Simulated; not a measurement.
# 6 CH3CN in a periodic box: molecular dynamics, part 3 of 3

Purpose: to see how the packed molecules move, order and perhaps react. The start is relaxed first. Runs: 300 steps of 0.5 fs under a Langevin thermostat at 250 K; 400 steps of 0.5 fs under a Langevin thermostat and barostat at 250 K and 5 GPa. The molecules were packed at random to 0.871 g/cm³.

DFT PBE+D3(BJ), plane waves, PAW, scalar-relativistic, no spin polarisation. Earlier steps stand in the parts before.

## (11) Frames from the trajectory

Extended XYZ, with forces in eV/Å:

```xyz
36
Lattice="6.660 0.000 0.000 0.000 6.660 0.000 0.000 0.000 6.660" Properties=species:S:1:pos:R:3:forces:R:3 pbc="T T T" time_fs=66.5 T=518 dE=2.8802
C     1.840    0.404    3.993    1.193    0.457    1.666
C     1.918    0.925    2.696   -0.592    0.918   -2.477
N     1.884    1.381    1.613    0.010   -0.995    1.258
H     1.065   -0.333    4.153   -0.266   -0.139   -0.116
H     2.805   -0.132    4.172   -0.714    0.496    0.193
H     1.730    1.260    4.724    0.049   -1.127   -0.597
C     5.501    0.191    5.416    0.030    0.270    0.308
C     4.355   -0.238    6.147   -0.419    0.213   -0.732
N     3.324   -0.592    6.535   -0.273    0.194    0.378
H     5.723   -0.614    4.740    0.223   -0.187   -0.371
H     5.309    1.163    4.941    0.000   -0.462   -0.039
H     6.315    0.354    6.076    1.069    0.148    0.607
C     6.550    3.739    1.565    0.493   -0.464    2.633
C     7.021    3.952    2.987   -0.781   -0.056   -2.929
N     7.423    4.266    4.018   -0.897    0.310    0.445
H     6.363    4.670    1.077   -0.019    0.589   -0.380
H     7.228    3.103    1.032    0.648   -0.049   -0.262
H     5.664    3.140    1.617   -0.577    0.199    0.038
C     2.988    4.054    1.767    0.085    0.185    0.175
C     3.578    4.696    2.885    1.271   -0.279   -0.347
N     4.260    5.106    3.732   -0.758   -0.267   -0.489
H     2.189    4.613    1.365   -0.772    0.915   -0.450
H     3.659    3.836    0.940    0.486    0.529    0.567
H     2.608    3.097    2.029   -0.202   -0.648    0.544
C     5.795    0.350    1.963    0.388   -1.286   -1.365
C     5.027    1.338    2.583   -0.171   -0.697    0.445
N     4.326    2.027    3.181   -0.320    0.558    0.437
H     6.535   -0.168    2.621   -0.946    0.388   -0.509
H     5.108   -0.354    1.420    0.369    0.296    1.091
H     6.314    0.777    1.105    0.492    0.311    0.287
C     2.543    3.237    5.522   -0.599    0.356   -0.470
C     3.882    2.990    5.850    0.964    0.725    0.448
N     4.977    2.886    6.219    0.066   -0.256   -0.507
H     2.171    4.276    5.431    0.931   -0.364    0.631
H     2.385    2.872    4.532    0.025   -0.333   -0.672
H     1.896    2.697    6.185   -0.487   -0.448    0.560
36
Lattice="7.022 0.000 0.000 0.000 7.022 0.000 0.000 0.000 7.022" Properties=species:S:1:pos:R:3:forces:R:3 pbc="T T T" time_fs=133.5 T=258 dE=1.1106
C     1.811    0.784    4.226   -2.075    0.088    0.230
C     1.978    0.888    2.822   -0.352   -0.293    0.515
N     1.861    0.968    1.682   -0.045    0.301   -1.553
H     1.790   -0.238    4.610    0.305   -0.135   -0.094
H     2.548    1.370    4.707    0.778    0.417    0.770
H     0.768    1.209    4.409    1.226   -0.160    0.084
C     6.377   -0.148    6.131   -0.941    1.301    1.294
C     4.987   -0.107    6.518   -0.614    0.085   -0.359
N     3.845   -0.044    6.713    0.131   -0.079    0.316
H     6.391   -0.533    5.148    0.253   -0.506   -1.146
H     6.721    0.915    6.218    0.230   -0.780   -0.060
H     6.862   -0.847    6.795    0.725   -0.100    0.167
C     7.079    3.832    1.483   -1.152   -0.013    1.791
C     6.927    4.093    2.924    1.168    1.503    3.014
N     7.050    4.513    4.041   -0.281   -1.603   -3.488
H     7.522    4.745    1.103    0.284   -0.088   -0.616
H     7.610    2.904    1.349    0.900   -0.244   -0.252
H     6.119    3.612    1.045   -0.529    0.276   -0.390
C     3.022    4.908    2.021   -0.595    0.112    2.579
C     3.717    5.285    3.239    0.334   -0.508    0.449
N     4.342    5.500    4.196   -0.634    0.021   -0.369
H     2.334    5.699    1.834   -0.584    0.707   -0.687
H     3.718    4.808    1.254    1.091   -0.327   -1.522
H     2.458    4.010    2.255    0.197   -0.406   -0.229
C     5.852    0.242    2.461    0.907   -0.294   -2.473
C     5.072    1.356    2.848   -0.597    0.231    0.168
N     4.404    2.255    3.142    0.004    0.189    0.012
H     6.574   -0.054    3.220   -0.165   -0.275   -0.123
H     5.251   -0.598    2.065    0.118    0.388    0.783
H     6.387    0.511    1.496   -0.032    0.187    1.261
C     2.761    3.363    6.154   -0.448    0.226   -2.315
C     4.176    3.184    6.184    0.334    0.443    0.230
N     5.321    3.021    6.202    0.219   -0.179    0.021
H     2.350    4.200    6.711    0.214    0.159    0.044
H     2.467    3.470    5.056    0.257    0.213    1.196
H     2.326    2.436    6.452   -0.631   -0.857    0.751
36
Lattice="6.759 0.000 0.000 0.000 6.759 0.000 0.000 0.000 6.759" Properties=species:S:1:pos:R:3:forces:R:3 pbc="T T T" time_fs=200.0 T=301 dE=1.8668
C     1.651    0.805    4.011    0.461    1.044    1.162
C     1.778    1.115    2.609   -0.424   -0.336    0.285
N     1.664    1.323    1.472    0.139   -0.045    0.144
H     1.197   -0.171    4.210    0.412   -0.167   -0.443
H     2.667    0.876    4.526   -1.424   -0.215   -0.476
H     0.929    1.563    4.465    0.959   -0.453   -0.577
C     6.415   -0.129    6.283    0.207   -0.647   -0.469
C     5.026    0.024    6.465   -0.212   -0.033   -0.310
N     3.919    0.086    6.770   -1.122    0.282   -0.030
H     6.648   -1.091    5.835   -0.038   -0.440   -0.377
H     6.843    0.639    5.672    0.071    0.606   -0.036
H     6.849   -0.110    7.261    0.723    0.104    0.456
C     6.405    3.689    1.400   -0.153   -0.459    1.641
C     6.917    3.942    2.747   -1.164   -0.636   -3.274
N     7.368    4.209    3.753    1.038    0.758    2.841
H     6.736    4.477    0.768    0.374    0.555   -0.750
H     6.775    2.723    1.043   -0.100    0.198   -0.138
H     5.318    3.700    1.456    0.218   -0.217   -0.167
C     3.203    4.652    1.961   -1.594    1.174    0.781
C     3.564    5.048    3.279    0.135   -0.356   -0.681
N     3.725    5.329    4.381    0.471    0.489    0.726
H     2.372    5.305    1.723   -0.600    0.180   -0.336
H     3.868    4.826    1.178    1.507    0.304   -0.971
H     2.891    3.643    1.991   -0.403   -1.023   -0.092
C     5.554    0.366    2.508    0.574    1.288    1.332
C     4.682    1.467    2.796    1.268   -1.621   -0.044
N     3.969    2.314    3.075   -0.879    1.162    0.570
H     5.847   -0.096    3.498   -0.436   -0.103   -1.519
H     5.064   -0.150    1.706   -0.210   -1.106    0.457
H     6.419    0.827    2.009    0.137   -0.140    0.410
C     2.699    3.284    5.984    0.790   -1.375   -0.843
C     4.165    3.129    5.888   -0.749    0.030    0.119
N     5.300    2.917    5.751   -0.290   -0.008    0.037
H     2.405    4.266    6.358   -0.029    0.014   -0.228
H     2.357    3.102    4.930    0.016    0.653    0.902
H     2.280    2.450    6.599    0.327    0.538   -0.102
```

On run 2: Against a set 250 K the second half averages 311 K with a spread of 30 K (in equilibrium 36 atoms would scatter by about 34 K, over a far longer run). The conserved energy strays from its start by at most 0.12 meV/atom, 0.3 % of the mean kinetic energy, which is good for a step of 0.5 fs. Over the second half H atoms stand 1.2 Å (root mean square) from where they began, and the farthest move is 2.6 Å. The volume changes by -34.3 % from first to last step, and is still moving at the end, so it is no equilibrium value.

## (12) Outcome

The summary covers parts 1 to 3. Changes of volume or cell count from the first structure of part 1.

| quantity | value |
| --- | --- |
| relaxation of the start | 12 moves, 2.890 eV lower |
| run 1: length | 300 steps of 0.5 fs |
| run 1: temperature, first and last step | 243 and 204 K |
| run 1: temperature, second half | mean 229 K, from 181 to 274 K |
| run 1: potential energy, second half | +26 meV/atom from this run's first step |
| run 1: mean square displacement, second half | H 0.306, C 0.073, N 0.062 Å² |
| run 2: length | 400 steps of 0.5 fs |
| run 2: temperature, first and last step | 243 and 301 K |
| run 2: temperature, second half | mean 311 K, from 258 to 404 K |
| run 2: potential energy, second half | +36 meV/atom from this run's first step |
| run 2: largest change of the conserved energy | 0.12 meV/atom |
| run 2: volume, first and last step | 13.05 and 8.58 Å³/atom |
| run 2: mean square displacement, second half | H 1.4, N 0.472, C 0.383 Å² |

What this shows: Mean temperatures of the second halves: 229 K, 311 K. In the last run: the volume changes by -34.3 % from first to last step, and is still moving at the end, so it is no equilibrium value. 200 fs on 36 atoms is far too short and small for converged averages. The nuclei move classically, without zero-point motion, which matters most for hydrogen.

Wall time of the runs with 36 atoms in the input: PBE-D3(BJ) relaxation, 17 s; PBE-D3(BJ) dynamics run (2 runs), 4.1 to 5.3 min each. They ran on one thread of AMD EPYC 9R45 (Zen 5). Launch command: `dft run input.yaml --threads 1 --pin off --max-ram 3072MiB --backend cpu --events-out ev --progress --plain --runs-dir out`. This isn't a like-for-like benchmark. The hosts were shared with other jobs. The program was a development build.
